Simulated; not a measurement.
**Gd: convergence with LAPW's plane-wave cutoff**

How much do the results for Gd depend on LAPW's plane-wave cutoff?

Computed with an electronic-structure code (DFT, PBE, all-electron LAPW, scalar-relativistic, unless a step's input says otherwise).

2 further runs of the same task are left out: 1 that didn't finish, 1 set aside as unsound or not needed.

### Step 1. The starting structure

Symmetry: P6_3/mmc, No. 194, hexagonal system. The conventional cell has a = 3.649 Å, b = 3.649 Å, c = 5.837 Å, α = 90.00°, β = 90.00°, γ = 120.00°. Gd (site symmetry -6m2) has 12 Gd at 3.60 to 3.65 Å as nearest neighbours.

Coordinates:

```cif
data_structure
_symmetry_space_group_name_H-M 'P6_3/mmc'
_symmetry_Int_Tables_number 194
_cell_length_a 3.6485
_cell_length_b 3.6485
_cell_length_c 5.8366
_cell_angle_alpha 90.000
_cell_angle_beta 90.000
_cell_angle_gamma 120.000
_cell_volume 67.29
loop_
_atom_site_label
_atom_site_type_symbol
_atom_site_symmetry_multiplicity
_atom_site_Wyckoff_symbol
_atom_site_fract_x
_atom_site_fract_y
_atom_site_fract_z
_atom_site_occupancy
Gd1 Gd 2 c 0.33333 0.66667 0.25000 1
```

The file gives the conventional cell by its symmetry; the runs use the cell typed in the input.

The cell was relaxed by PAW from a hypothetical start (hcp type); it needn't be the stable phase of this composition.

Atoms are numbered in the order of the input: Gd1, Gd2.

### Step 2. With plane-wave cutoff typed as 120 eV

The input, input.yaml:

```yaml
crystal:
  lattice:
    - [3.6485016514, 0.0, 0.0]
    - [-1.8242508257, 3.1596951158, 0.0]
    - [0.0, 0.0, 5.8365912216]
  atoms:
    - { symbol: Gd, position: [0.3333333333, 0.6666666667, 0.25], spin: 7.0 }
    - { symbol: Gd, position: [0.6666666667, 0.3333333333, 0.75], spin: 7.0 }
magnetization:
  spin_polarized: true
kpoints:
  mp_grid: { grid: [14, 14, 8] }
scf:
  occupations: { method: fermi_dirac, width: 0.05 }
hamiltonian:
  xc: pbe
  pseudopotentials: { kind: all_electron, lapw: { basis_error: 0.001 } }
output:
  forces: true
  stress: true
  eigenvalues: true
basis:
  ecutwfc: 120
```

Standard output:

```text
LAPW: plane waves up to 5.612 Å⁻¹, error target 1.0e-3 eV per atom; small_component_spin mean_spin; the cutoff is typed (target and bands ask for 153.0 eV, largest radius times wave number 10.1, largest estimated error of a free atom 3.4e-3 eV); Gd in spheres of 1.800 Å, 28 of its electrons in bands, Dirac shells []
Engine: dft
Pseudopotentials: kind: all_electron
Pseudopotential: Gd, LAPW, valence charge 28, Koelling and Harmon's equation, gaussian nucleus
Functional definition: PBE
  parameter kappa = 0.804
  parameter beta = 0.06672455060314922
  exchange = pbe_x(kappa = kappa, mu = beta*pi^2/3)
  correlation = pbe_c(beta = beta)
Crystal: 2 atoms, lattice volume = 67.285 Å³
Basis set: ecut = 120.00000000000003 eV, 197 PW (Γ), exchange–correlation at level 2
Bands: 42, of which v1, the nominal top of the filled ones, is band 28 counted from 1 (27 counted from 0)
Symmetry: 24 space group operations
Space group: P63/mmc (ITA 194), of the structure as read, at distance tolerance 4.1e-5 Å
Magnetic group: BNS 194.263 (UNI 1493), of the structure as read, at distance tolerance 4.1e-5 Å
k-points: 120 of 1568
Non-local potential: Gd, projectors of the file, none
Initial density: superposition of atomic densities (chi_scale 0.1, normalization cell)
Starting moments: Σ|m| = 14 μB on 2 of 2 sites
Initial wavefunctions: plane waves of lowest kinetic energy (no species holds an atomic orbital)
Functional: x = pbe(κ = 0.804, μ = 0.2195149727645171), c = pbe(β = 0.06672455060314922)
iter 1 solved again at ethr=7.11e-5 eV; its pass at ethr=1.00e-1 eV (dr2=3.98e-2 eV) is discarded
SCF iter   1: F=—  HF=-613386.292704 eV  |F-HF|=—  |Δ(HF+E_count)|=         —  Δρ=7.51e-3 (↑7.10e-3 ↓7.51e-3)  dr2=4.00e-2  dr2_m=2.50e-2  M=14.813 μB ∫|m|=14.813 μB  β_m=0.30  ethr=7.11e-5  ⟨swp⟩=3.0  Hψ=64363  notcnv=0
Mixer restart at iter 1: flushing history
preconditioner: auto → Kerker (q_TF=auto, 2.646 Å⁻¹)  [metal: Δε(μ)=0.002 eV  Ē_g=12.042 eV  σ=0.050 eV  W_gap=0.01  n_scr=22 (ndim 8)  ℏωp=25.6 eV  f_vac=0.000  D(μ)=3.98/eV (n_scr^D=36)]
spin=Collinear: Kerker preconditioning applied to the charge; magnetization (m = ρ↑ − ρ↓) channel mixes plain (no charge-response kernel on spin).
SCF iter   2: F=—  HF=-613386.308987 eV  |F-HF|=—  |Δ(HF+E_count)|=   1.63e-2  Δρ=6.45e-3 (↑6.28e-3 ↓6.45e-3)  dr2=2.94e-2  dr2_m=1.93e-2  M=14.955 μB ∫|m|=14.955 μB  β_m=0.62  ethr=7.11e-5  ⟨swp⟩=2.1  Hψ=30075  notcnv=0
SCF iter   3: F=—  HF=-613386.532020 eV  |F-HF|=—  |Δ(HF+E_count)|=   2.23e-1  Δρ=2.21e-3 (↑2.21e-3 ↓1.87e-3)  dr2=3.76e-3  dr2_m=1.93e-3  M=15.207 μB ∫|m|=15.207 μB  β_m=0.52  ethr=5.26e-5  ⟨swp⟩=3.0  Hψ=33245  notcnv=0
SCF iter   4: F=—  HF=-613386.543580 eV  |F-HF|=—  |Δ(HF+E_count)|=   1.16e-2  Δρ=1.58e-3 (↑1.58e-3 ↓1.33e-3)  dr2=2.97e-3  dr2_m=8.52e-4  M=15.272 μB ∫|m|=15.272 μB  β_m=0.76  ethr=6.72e-6  ⟨swp⟩=3.0  Hψ=30676  notcnv=0
SCF iter   5: F=—  HF=-613386.565273 eV  |F-HF|=—  |Δ(HF+E_count)|=         —  Δρ=1.05e-3 (↑1.05e-3 ↓1.03e-3)  dr2=1.28e-3  dr2_m=4.80e-4  M=15.287 μB ∫|m|=15.287 μB  β_m=0.88  ethr=5.30e-6  ⟨swp⟩=3.0  Hψ=30332  notcnv=0
the basis was enlarged: its passes take 610.2 KiB over the memory plan, 2 of 2 planned eigensolver slots
iter 6 solved again at ethr=2.01e-7 eV; its pass at ethr=2.29e-6 eV (dr2=1.12e-4 eV) is discarded
SCF iter   6: F=—  HF=-613386.573896 eV  |F-HF|=—  |Δ(HF+E_count)|=   8.62e-3  Δρ=1.93e-4 (↑9.96e-5 ↓1.93e-4)  dr2=1.12e-4  dr2_m=2.19e-6  M=15.329 μB ∫|m|=15.329 μB  β_m=0.94  ethr=2.01e-7  ⟨swp⟩=2.7  Hψ=51449  notcnv=0
SCF iter   7: F=—  HF=-613386.573929 eV  |F-HF|=—  |Δ(HF+E_count)|=   3.32e-5  Δρ=8.74e-5 (↑4.49e-5 ↓8.74e-5)  dr2=1.51e-5  dr2_m=1.43e-6  M=15.331 μB ∫|m|=15.331 μB  β_m=0.97  ethr=2.01e-7  ⟨swp⟩=2.7  Hψ=30217  notcnv=0
SCF iter   8: F=—  HF=-613386.573940 eV  |F-HF|=—  |Δ(HF+E_count)|=   1.12e-5  Δρ=2.03e-5 (↑1.73e-5 ↓2.03e-5)  dr2=6.15e-7  dr2_m=1.41e-7  M=15.334 μB ∫|m|=15.334 μB  β_m=0.98  ethr=2.69e-8  ⟨swp⟩=3.0  Hψ=30845  notcnv=0
SCF iter   9: F=—  HF=-613386.573942 eV  |F-HF|=—  |Δ(HF+E_count)|=   1.33e-6  Δρ=4.54e-6 (↑4.54e-6 ↓4.15e-6)  dr2=3.30e-8  dr2_m=6.17e-9  M=15.335 μB ∫|m|=15.335 μB  β_m=0.99  ethr=1.10e-9  ⟨swp⟩=3.0  Hψ=31130  notcnv=0
SCF iter  10: F=—  HF=-613386.573942 eV  |F-HF|=—  |Δ(HF+E_count)|=   2.28e-7  Δρ=1.63e-6 (↑1.57e-6 ↓1.63e-6)  dr2=2.85e-9  dr2_m=1.00e-9  M=15.336 μB ∫|m|=15.336 μB  β_m=1.00  ethr=5.89e-11  ⟨swp⟩=3.0  Hψ=31085  notcnv=0
SCF iter  11: F=—  HF=-613386.573942 eV  |F-HF|=—  |Δ(HF+E_count)|=   8.37e-8  Δρ=1.58e-6 (↑1.15e-6 ↓1.58e-6)  dr2=1.11e-9  dr2_m=9.85e-10  M=15.336 μB ∫|m|=15.336 μB  β_m=1.00  ethr=5.08e-12  ⟨swp⟩=3.0  Hψ=31408  notcnv=0
SCF iter  12: F=-613386.573942 eV  HF=-613386.573942 eV  |F-HF|=1.51e-9  |Δ(HF+E_count)|=   8.96e-9  Δρ=3.92e-7 (↑2.81e-7 ↓3.92e-7)  dr2=1.99e-10  dr2_m=4.41e-11  M=15.336 μB ∫|m|=15.336 μB  ethr=3.89e-12 (applied; sched 1.98e-12)  ⟨swp⟩=3.0  Hψ=30422  notcnv=0
SCF 1 converged in 12 iterations: F = -613386.573942 eV  dr2 = 1.99e-10
the basis misses lapw.basis_error, or isn't shown to meet it; the report's basis errors tell why
SCF converged after 12 iterations
Magnetization: 15.3357 μB (35.6679 up, 20.3321 down)
Absolute magnetization: 15.3358 μB (∫|ρ↑−ρ↓|)
Spin contamination: 0.0181 ħ² per cell (⟨S²⟩ above its minimum at these occupations)
Per-site moments (μB) at R_I (Å): [(7.503895682959104, 1.7995580697749556), (7.503895682959104, 1.7995580697749556)]
Free energy (F): -613386.573942 eV
Harris-Foulkes:  -613386.573942 eV  (|F-HF|=1.51e-9)
Internal energy: -613386.545300 eV  (E = F + TS)
E sigma→0 (E₀):  -613386.559621 eV
Entropy (-TS):   -0.028642 eV (-14.321 meV/atom)
Fermi energy:    13.960339 eV
--- Per-component energies (eV) ---
  E_band       = -2536.382807
  E_kinetic    = 666746.036843
  E_xc         = -13609.458487
  E_electrostatic = -1266523.123657  (all electrons and nuclei)
  E_smearing   = -0.028642  (= −TS)
  E_closure    = 0.000000  (closes the sum)
  E_atoms      = -613358.357627  (free atoms, spherical and without spin; not in F)
  Σ components = -613386.573942   (vs F -613386.573942, Δ=0.00e0)
  Basis errors (estimates in eV, not in F): energy 1.1e-3 per atom: plane waves 1.1e-3 (7.6e-4 summed), levels above the bands 3.1e-38, relativity 2.5e-7, radial functions 5.5e-5, core shells 2.6e-7; eigenvalues (radial functions only) 1.4e-6; not estimated: angular momenta, meshes, grids; target (lapw.basis_error) 1.0e-3, missed at the typed basis.ecutwfc; muffin-tin radii Gd 1.800 Å
--- Forces (eV/Å), atoms counted from 1 ---
  atom   1  Gd     0.00000000     0.00000000     0.00000000
  atom   2  Gd     0.00000000    -0.00000000     0.00000000
  max |Σ_I F_I| component: 5.55e-17 eV/Å
--- Stress (GPa, compression-positive) ---
       -0.004376       0.000000       0.000000
        0.000000      -0.004376       0.000000
        0.000000       0.000000      -0.011353
  P = ⅓ Tr σ = -0.0067 GPa (-0.067 kbar)
--- Band table (eV; the first three rows and the last of 240) ---
  k-point 0 ↑: bands = ["-129.6395", "-129.6395", "-129.6222", "-129.6222", "-129.6222", "-129.6222", "-129.6188", "-129.6188", "-129.6188", "-129.6188", "-31.3183", "-31.2552", "-9.0839", "-8.5018", "-8.5018", "-8.4034", "-8.4034", "-8.3941", "8.9074", "9.1407", "9.1640", "9.1671", "9.2096", "9.2096", "9.2135", "9.2135", "9.2327", "9.2346", "9.2346", "9.2681", "9.2681", "9.2950", "9.3000", "11.4867", "14.9090", "15.2760", "15.2760", "15.3865", "15.8761", "15.8761", "16.4939", "16.4939"]
  k-point 1 ↑: bands = ["-129.6395", "-129.6395", "-129.6222", "-129.6222", "-129.6222", "-129.6222", "-129.6188", "-129.6188", "-129.6188", "-129.6188", "-31.3159", "-31.2576", "-9.0593", "-8.4981", "-8.4981", "-8.4223", "-8.4072", "-8.4072", "9.0083", "9.1412", "9.1606", "9.1770", "9.1971", "9.1971", "9.2258", "9.2258", "9.2295", "9.2295", "9.2313", "9.2745", "9.2745", "9.2953", "9.2998", "11.4466", "14.7465", "15.2182", "15.2182", "15.2873", "15.7922", "15.7922", "16.6676", "16.6676"]
  k-point 2 ↑: bands = ["-129.6395", "-129.6395", "-129.6222", "-129.6222", "-129.6222", "-129.6222", "-129.6188", "-129.6188", "-129.6188", "-129.6188", "-31.3091", "-31.2645", "-8.9887", "-8.5015", "-8.4875", "-8.4875", "-8.4179", "-8.4179", "9.1236", "9.1522", "9.1736", "9.1879", "9.1879", "9.2103", "9.2103", "9.2267", "9.2485", "9.2485", "9.2828", "9.2828", "9.2957", "9.2992", "9.3503", "11.2808", "14.4410", "15.0249", "15.1327", "15.1327", "15.5921", "15.5921", "17.0862", "17.0862"]
  k-point 119 ↓: bands = ["-123.7062", "-123.7062", "-123.7062", "-123.7062", "-123.7030", "-123.7030", "-123.6916", "-123.6916", "-123.6916", "-123.6916", "-28.0425", "-28.0425", "-6.6086", "-6.6086", "-6.4041", "-6.4041", "-6.0898", "-6.0898", "13.6299", "13.6299", "13.9773", "13.9773", "14.3660", "14.3660", "14.3979", "14.3979", "14.4071", "14.4071", "14.4903", "14.4903", "14.5687", "14.5687", "14.6869", "14.6869", "14.9163", "14.9163", "15.5727", "15.5727", "17.5133", "17.5133", "19.8242", "19.8242"]
```

Run time: 89 s. Hardware: 1 thread, shared host.

This run gives: pressure -0.01 GPa; no gap; spin moments Gd1 7.50 μB.

### Step 3. With plane-wave cutoff typed as 320 eV

input.yaml, as its differences from that of step 2:

```diff
@@ -22,2 +22,2 @@
 basis:
-  ecutwfc: 120
+  ecutwfc: 320
```

Standard output:

```text
LAPW: plane waves up to 9.165 Å⁻¹, error target 1.0e-3 eV per atom; small_component_spin mean_spin; the cutoff is typed (target and bands ask for 153.0 eV, largest radius times wave number 16.5, largest estimated error of a free atom 1.8e-7 eV); Gd in spheres of 1.800 Å, 28 of its electrons in bands, Dirac shells []
[... 8 set-up lines as earlier in the session ...]
Crystal: 2 atoms, lattice volume = 67.285 Å³
Basis set: ecut = 319.99999999999994 eV, 857 PW (Γ), exchange–correlation at level 2
Bands: 42, of which v1, the nominal top of the filled ones, is band 28 counted from 1 (27 counted from 0)
[... 2 set-up lines as earlier in the session ...]
Magnetic group: BNS 194.263 (UNI 1493), of the structure as read, at distance tolerance 4.1e-5 Å
k-points: 120 of 1568
[... 2 set-up lines as earlier in the session ...]
Starting moments: Σ|m| = 14 μB on 2 of 2 sites
[... 2 set-up lines as earlier in the session ...]
iter 1 solved again at ethr=7.09e-5 eV; its pass at ethr=1.00e-1 eV (dr2=3.97e-2 eV) is discarded
SCF iter   1: F=—  HF=-613386.295268 eV  |F-HF|=—  |Δ(HF+E_count)|=         —  Δρ=7.54e-3 (↑7.10e-3 ↓7.54e-3)  dr2=4.00e-2  dr2_m=2.50e-2  M=14.813 μB ∫|m|=14.813 μB  β_m=0.30  ethr=7.09e-5  ⟨swp⟩=3.0  Hψ=64778  notcnv=0
Mixer restart at iter 1: flushing history
preconditioner: auto → Kerker (q_TF=auto, 2.646 Å⁻¹)  [metal: Δε(μ)=0.002 eV  Ē_g=12.042 eV  σ=0.050 eV  W_gap=0.01  n_scr=22 (ndim 8)  ℏωp=25.6 eV  f_vac=0.000  D(μ)=3.98/eV (n_scr^D=36)]
spin=Collinear: Kerker preconditioning applied to the charge; magnetization (m = ρ↑ − ρ↓) channel mixes plain (no charge-response kernel on spin).
SCF iter   2: F=—  HF=-613386.311271 eV  |F-HF|=—  |Δ(HF+E_count)|=   1.60e-2  Δρ=6.47e-3 (↑6.28e-3 ↓6.47e-3)  dr2=2.94e-2  dr2_m=1.94e-2  M=14.955 μB ∫|m|=14.955 μB  β_m=0.62  ethr=7.09e-5  ⟨swp⟩=2.1  Hψ=30087  notcnv=0
SCF iter   3: F=—  HF=-613386.534195 eV  |F-HF|=—  |Δ(HF+E_count)|=   2.23e-1  Δρ=2.21e-3 (↑2.21e-3 ↓1.88e-3)  dr2=3.75e-3  dr2_m=1.93e-3  M=15.207 μB ∫|m|=15.207 μB  β_m=0.52  ethr=5.25e-5  ⟨swp⟩=3.0  Hψ=33271  notcnv=0
SCF iter   4: F=—  HF=-613386.545653 eV  |F-HF|=—  |Δ(HF+E_count)|=   1.15e-2  Δρ=1.58e-3 (↑1.58e-3 ↓1.33e-3)  dr2=2.96e-3  dr2_m=8.54e-4  M=15.272 μB ∫|m|=15.272 μB  β_m=0.76  ethr=6.70e-6  ⟨swp⟩=3.0  Hψ=30708  notcnv=0
SCF iter   5: F=—  HF=-613386.567362 eV  |F-HF|=—  |Δ(HF+E_count)|=         —  Δρ=1.05e-3 (↑1.05e-3 ↓1.04e-3)  dr2=1.28e-3  dr2_m=4.82e-4  M=15.287 μB ∫|m|=15.287 μB  β_m=0.88  ethr=5.28e-6  ⟨swp⟩=3.0  Hψ=30362  notcnv=0
the basis was enlarged: its passes take 745.9 KiB over the memory plan, 2 of 2 planned eigensolver slots
iter 6 solved again at ethr=2.01e-7 eV; its pass at ethr=2.29e-6 eV (dr2=1.12e-4 eV) is discarded
SCF iter   6: F=—  HF=-613386.575995 eV  |F-HF|=—  |Δ(HF+E_count)|=   8.63e-3  Δρ=1.93e-4 (↑1.00e-4 ↓1.93e-4)  dr2=1.12e-4  dr2_m=2.19e-6  M=15.329 μB ∫|m|=15.329 μB  β_m=0.94  ethr=2.01e-7  ⟨swp⟩=2.7  Hψ=51529  notcnv=0
SCF iter   7: F=—  HF=-613386.576028 eV  |F-HF|=—  |Δ(HF+E_count)|=   3.33e-5  Δρ=8.78e-5 (↑4.54e-5 ↓8.78e-5)  dr2=1.50e-5  dr2_m=1.47e-6  M=15.331 μB ∫|m|=15.331 μB  β_m=0.97  ethr=2.01e-7  ⟨swp⟩=2.7  Hψ=30231  notcnv=0
SCF iter   8: F=—  HF=-613386.576040 eV  |F-HF|=—  |Δ(HF+E_count)|=   1.13e-5  Δρ=2.03e-5 (↑1.72e-5 ↓2.03e-5)  dr2=6.17e-7  dr2_m=1.39e-7  M=15.334 μB ∫|m|=15.334 μB  β_m=0.98  ethr=2.68e-8  ⟨swp⟩=3.0  Hψ=30851  notcnv=0
SCF iter   9: F=—  HF=-613386.576041 eV  |F-HF|=—  |Δ(HF+E_count)|=   1.34e-6  Δρ=4.63e-6 (↑4.63e-6 ↓4.23e-6)  dr2=3.38e-8  dr2_m=6.50e-9  M=15.335 μB ∫|m|=15.335 μB  β_m=0.99  ethr=1.10e-9  ⟨swp⟩=3.0  Hψ=31132  notcnv=0
SCF iter  10: F=—  HF=-613386.576041 eV  |F-HF|=—  |Δ(HF+E_count)|=   2.25e-7  Δρ=1.67e-6 (↑1.61e-6 ↓1.67e-6)  dr2=2.96e-9  dr2_m=1.05e-9  M=15.335 μB ∫|m|=15.335 μB  β_m=1.00  ethr=6.03e-11  ⟨swp⟩=3.0  Hψ=31088  notcnv=0
SCF iter  11: F=—  HF=-613386.576041 eV  |F-HF|=—  |Δ(HF+E_count)|=   8.51e-8  Δρ=1.64e-6 (↑1.17e-6 ↓1.64e-6)  dr2=1.13e-9  dr2_m=1.04e-9  M=15.336 μB ∫|m|=15.336 μB  β_m=1.00  ethr=5.28e-12  ⟨swp⟩=3.0  Hψ=31421  notcnv=0
SCF iter  12: F=-613386.576041 eV  HF=-613386.576041 eV  |F-HF|=2.33e-9  |Δ(HF+E_count)|=   8.73e-9  Δρ=4.04e-7 (↑2.86e-7 ↓4.04e-7)  dr2=2.02e-10  dr2_m=4.73e-11  M=15.336 μB ∫|m|=15.336 μB  ethr=3.89e-12 (applied; sched 2.02e-12)  ⟨swp⟩=3.0  Hψ=30474  notcnv=0
SCF 1 converged in 12 iterations: F = -613386.576041 eV  dr2 = 2.02e-10
SCF converged after 12 iterations
Magnetization: 15.3356 μB (35.6678 up, 20.3322 down)
Absolute magnetization: 15.3356 μB (∫|ρ↑−ρ↓|)
Spin contamination: 0.0181 ħ² per cell (⟨S²⟩ above its minimum at these occupations)
Per-site moments (μB) at R_I (Å): [(7.503906865880296, 1.7995580697749556), (7.503906865880296, 1.7995580697749556)]
Free energy (F): -613386.576041 eV
Harris-Foulkes:  -613386.576041 eV  (|F-HF|=2.33e-9)
Internal energy: -613386.547387 eV  (E = F + TS)
E sigma→0 (E₀):  -613386.561714 eV
Entropy (-TS):   -0.028654 eV (-14.327 meV/atom)
Fermi energy:    13.960253 eV
--- Per-component energies (eV) ---
  E_band       = -2536.384010
  E_kinetic    = 666746.027990
  E_xc         = -13609.457556
  E_electrostatic = -1266523.117821  (all electrons and nuclei)
  E_smearing   = -0.028654  (= −TS)
  E_closure    = 0.000000  (closes the sum)
  E_atoms      = -613358.357627  (free atoms, spherical and without spin; not in F)
  Σ components = -613386.576041   (vs F -613386.576041, Δ=0.00e0)
  Basis errors (estimates in eV, not in F): energy 5.5e-5 per atom: plane waves 1.6e-7 (8.3e-8 summed), levels above the bands 3.1e-38, relativity 2.6e-7, radial functions 5.4e-5, core shells 2.6e-7; eigenvalues (radial functions only) 1.2e-6; not estimated: angular momenta, meshes, grids; target (lapw.basis_error) 1.0e-3; muffin-tin radii Gd 1.800 Å
--- Forces (eV/Å), atoms counted from 1 ---
  atom   1  Gd    -0.00000000     0.00000000     0.00000000
  atom   2  Gd     0.00000000    -0.00000000     0.00000000
  max |Σ_I F_I| component: 3.70e-17 eV/Å
--- Stress (GPa, compression-positive) ---
       -0.013762       0.000000       0.000000
        0.000000      -0.013762       0.000000
        0.000000       0.000000      -0.019312
  P = ⅓ Tr σ = -0.0156 GPa (-0.156 kbar)
--- Band table (eV; the first three rows and the last of 240) ---
  k-point 0 ↑: bands = ["-129.6395", "-129.6395", "-129.6222", "-129.6222", "-129.6222", "-129.6222", "-129.6188", "-129.6188", "-129.6188", "-129.6188", "-31.3182", "-31.2551", "-9.0838", "-8.5017", "-8.5017", "-8.4033", "-8.4033", "-8.3940", "8.9074", "9.1405", "9.1639", "9.1670", "9.2095", "9.2095", "9.2133", "9.2133", "9.2325", "9.2344", "9.2344", "9.2680", "9.2680", "9.2949", "9.2999", "11.4867", "14.9090", "15.2759", "15.2759", "15.3864", "15.8760", "15.8760", "16.4937", "16.4937"]
  k-point 1 ↑: bands = ["-129.6395", "-129.6395", "-129.6222", "-129.6222", "-129.6222", "-129.6222", "-129.6188", "-129.6188", "-129.6188", "-129.6188", "-31.3158", "-31.2575", "-9.0592", "-8.4980", "-8.4980", "-8.4222", "-8.4071", "-8.4071", "9.0083", "9.1411", "9.1606", "9.1769", "9.1971", "9.1971", "9.2256", "9.2256", "9.2294", "9.2294", "9.2312", "9.2744", "9.2744", "9.2951", "9.2997", "11.4466", "14.7465", "15.2181", "15.2181", "15.2872", "15.7921", "15.7921", "16.6674", "16.6674"]
  k-point 2 ↑: bands = ["-129.6395", "-129.6395", "-129.6222", "-129.6222", "-129.6222", "-129.6222", "-129.6188", "-129.6188", "-129.6188", "-129.6188", "-31.3090", "-31.2644", "-8.9886", "-8.5014", "-8.4874", "-8.4874", "-8.4179", "-8.4179", "9.1235", "9.1521", "9.1735", "9.1879", "9.1879", "9.2102", "9.2102", "9.2266", "9.2484", "9.2484", "9.2827", "9.2827", "9.2957", "9.2991", "9.3503", "11.2808", "14.4410", "15.0249", "15.1327", "15.1327", "15.5920", "15.5920", "17.0862", "17.0862"]
  k-point 119 ↓: bands = ["-123.7063", "-123.7063", "-123.7063", "-123.7063", "-123.7031", "-123.7031", "-123.6917", "-123.6917", "-123.6917", "-123.6917", "-28.0424", "-28.0424", "-6.6086", "-6.6086", "-6.4040", "-6.4040", "-6.0897", "-6.0897", "13.6298", "13.6298", "13.9771", "13.9771", "14.3658", "14.3658", "14.3977", "14.3977", "14.4069", "14.4069", "14.4901", "14.4901", "14.5684", "14.5684", "14.6867", "14.6867", "14.9162", "14.9162", "15.5727", "15.5727", "17.5132", "17.5132", "19.8241", "19.8241"]
```

It took 4.2 min on 1 thread, shared host.

In short: pressure -0.02 GPa; no gap; spin moments Gd1 7.50 μB.

(Continued in part 2 of 2.)
